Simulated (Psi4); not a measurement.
# AlCl2F (SMILES [F][Al]([Cl])[Cl]): B2PLYP/def2-SVPD (density fitting for correlation)

Aim: the vertical singlet–triplet gap of AlCl2F at B2PLYP/def2-SVPD (density fitting for correlation), from 2 runs. 

The calculation is run with Psi4 1.11.

## 1. The system as given

AlCl2F: 4 atoms, total charge 0, spin state singlet. As SMILES, `[F][Al]([Cl])[Cl]`. The coordinates come from a PBE0-D4/def2-TZVP relaxation.

Bond lengths: F1–Al2 1.633 Å, Al2–Cl3 2.065 Å, Al2–Cl4 2.065 Å. Angles: F1–Al2–Cl3 119.2°, F1–Al2–Cl4 119.2°, Cl3–Al2–Cl4 121.5°.

## 2. A single-point energy at B2PLYP/def2-SVPD (density fitting for correlation)

Input file job.inp:

```
memory 2200 mb

molecule {
  0 1
  F
  Al 1 1.63261
  Cl 2 2.06473 1 119.24288
  Cl 2 2.064736 1 119.24227 3 -179.98797
  symmetry c1
  no_reorient
  no_com
}

set {
  basis def2-SVPD
  puream true
  e_convergence 1e-09
  d_convergence 1e-08
  scf_type pk
  dft_radial_points 99
  dft_spherical_points 590
  num_frozen_docc 16
}

energy_value, wavefunction = energy('b2plyp', return_wfn=True)
print_variables()
```

Run with:

```bash
$ psi4 -n 1 job.inp job.out
```

job.out:

```text
[...]
  Running in c1 symmetry.
[...]
  Nuclear repulsion =  244.295380333517159
[...]
  Multiplicity = 1
[...]
  Nalpha       = 28
  Nbeta        = 28
[...]
    Number of basis functions: 101
[...]
   @RKS iter   1: -1261.73044819518373   -4.22017e-01   4.86053e-03 ADIIS/DIIS
[...]
   @RKS iter  10: -1261.82189984255342   -2.95586e-12   4.13307e-09 DIIS
[...]
    Orbital Energies [Eh]
    ---------------------
    Doubly Occupied:
       1A   -102.906502     2A   -102.906493     3A    -57.158437
       4A    -25.360657     5A     -9.938667     6A     -9.938665
       7A     -7.582864     8A     -7.582856     9A     -7.579669
      10A     -7.579667    11A     -7.579101    12A     -7.579088
      13A     -4.549987    14A     -3.009985    15A     -3.006712
      16A     -3.006634    17A     -1.321964    18A     -0.959741
      19A     -0.948248    20A     -0.589064    21A     -0.536457
      22A     -0.533753    23A     -0.506674    24A     -0.462069
      25A     -0.427504    26A     -0.424731    27A     -0.412844
      28A     -0.402620
[...]
  @RKS Final Energy: -1261.82189984255342
   => Energetics <=
    Nuclear Repulsion Energy =            244.2953803335171585
    One-Electron Energy =               -2233.4524169878782232
    Two-Electron Energy =                 768.2224640918664136
    DFT Exchange-Correlation Energy =     -40.8873272800588268
    Empirical Dispersion Energy =           0.0000000000000000
    VV10 Nonlocal Energy =                  0.0000000000000000
    Total Energy =                      -1261.8218998425534210
[...]
 Multipole Moments:
 ------------------------------------------------------------------------------------
     Multipole            Electronic (a.u.)      Nuclear  (a.u.)        Total (a.u.)
 ------------------------------------------------------------------------------------
 L = 1.  Multiply by 2.5417464519 to convert [e a0] to [Debye]
 Dipole X            :          0.0003183           -0.0000761            0.0002422
 Dipole Y            :         -0.0000222            0.0000032           -0.0000190
 Dipole Z            :         -0.7607960            0.9556098            0.1948138
 Magnitude           :                                                    0.1948140
[...]
```

Run time: 6.9 s. Hardware: 1 thread of Intel Xeon 6975P-C (Granite Rapids), shared host; peak memory 0.94 GiB.

## 3. The triplet at the same level

Input file alcl2f.xyz:

```xyz
4
AlCl2F
F      0.087420     0.388220     1.682350
Al     0.004800     0.021530     0.093600
Cl     1.223040    -1.463690    -0.663450
Cl    -1.315270     1.053930    -1.112510
```

Input file alcl2f_ase.py:

```python
import numpy as np
from ase.calculators.psi4 import Psi4
from ase.io import read

a = read('alcl2f.xyz')
calc = Psi4(atoms=a, method='b2plyp', basis='def2-SVPD', memory='2200MB', num_threads=1, charge=0, multiplicity=3, label='psi4-calc', reference='uks')
calc.psi4.set_options({'puream': True, 'e_convergence': 1e-09, 'd_convergence': 1e-08, 'scf_type': 'pk', 'dft_radial_points': 99, 'dft_spherical_points': 590, 'num_frozen_docc': 16, 'maxiter': 100})
a.calc = calc

print(f'energy: {a.get_potential_energy():.6f} eV')
```

Run with:

```bash
$ python alcl2f_ase.py
```

psi4-calc.dat:

```text
[...]
  Running in c1 symmetry.
[...]
  Nuclear repulsion =  244.295361750994289
[...]
  Multiplicity = 3
[...]
  Nalpha       = 29
  Nbeta        = 27
[...]
    Number of basis functions: 101
[...]
   @UKS iter   1: -1261.46839748273624   -1.59966e-01   4.76554e-03 ADIIS/DIIS
[...]
   @UKS iter  16: -1261.56179332253146   -9.77707e-12   8.80380e-09 DIIS
[...]
   @S^2 Observed:                2.014037849E+00
[...]
    Orbital Energies [Eh]
    ---------------------
    Alpha Occupied:
       1A   -102.973146     2A   -102.973130     3A    -57.118027
       4A    -25.331618     5A    -10.005993     6A    -10.005980
       7A     -7.656391     8A     -7.656363     9A     -7.646612
      10A     -7.646599    11A     -7.643127    12A     -7.643114
      13A     -4.515395    14A     -2.971796    15A     -2.970226
      16A     -2.969019    17A     -1.296054    18A     -1.030648
      19A     -1.021701    20A     -0.585979    21A     -0.542305
      22A     -0.531023    23A     -0.505729    24A     -0.504369
      25A     -0.501268    26A     -0.483167    27A     -0.473017
      28A     -0.463057    29A     -0.147168
    Alpha Virtual:
[...]
  @UKS Final Energy: -1261.56179332253146
   => Energetics <=
    Nuclear Repulsion Energy =            244.2953617509942887
    One-Electron Energy =               -2231.9752481865443769
    Two-Electron Energy =                 766.9616717768204808
    DFT Exchange-Correlation Energy =     -40.8435786638017220
    Empirical Dispersion Energy =           0.0000000000000000
    VV10 Nonlocal Energy =                  0.0000000000000000
    Total Energy =                      -1261.5617933225314573
[...]
 Multipole Moments:
 ------------------------------------------------------------------------------------
     Multipole            Electronic (a.u.)      Nuclear  (a.u.)        Total (a.u.)
 ------------------------------------------------------------------------------------
 L = 1.  Multiply by 2.5417464519 to convert [e a0] to [Debye]
 Dipole X            :          0.0004394           -0.0483080           -0.0478686
 Dipole Y            :         -0.0012973           -0.2145795           -0.2158768
 Dipole Z            :         -0.0107151           -0.9299528           -0.9406678
 Magnitude           :                                                    0.9663075
[...]
```

The script printed:

```text
energy: -34333.859114 eV
```

Run time: 15 s. Hardware: 1 thread of Intel Xeon 6975P-C (Granite Rapids), shared host; peak memory 0.95 GiB.

## 4. Outcome

At B2PLYP/def2-SVPD (density fitting for correlation), 16 core orbitals frozen:

| quantity | value |
| --- | --- |
| singlet: total energy | -1261.99947 Eh |
| singlet: HOMO energy (SCF part's orbitals) | -10.96 eV |
| singlet: LUMO energy (SCF part's orbitals) | -0.64 eV |
| singlet: HOMO–LUMO gap (SCF part's orbitals) | 10.32 eV |
| triplet: total energy | -1261.74606 Eh |
| triplet: HOMO energy (SCF part's orbitals) (highest over α and β) | -4.00 eV |
| triplet: ⟨S²⟩ | 2.014 |
| vertical energy of the triplet above the singlet | 6.896 eV |

What this shows: At this shape the triplet lies 6.90 eV (665 kJ/mol) above the singlet.
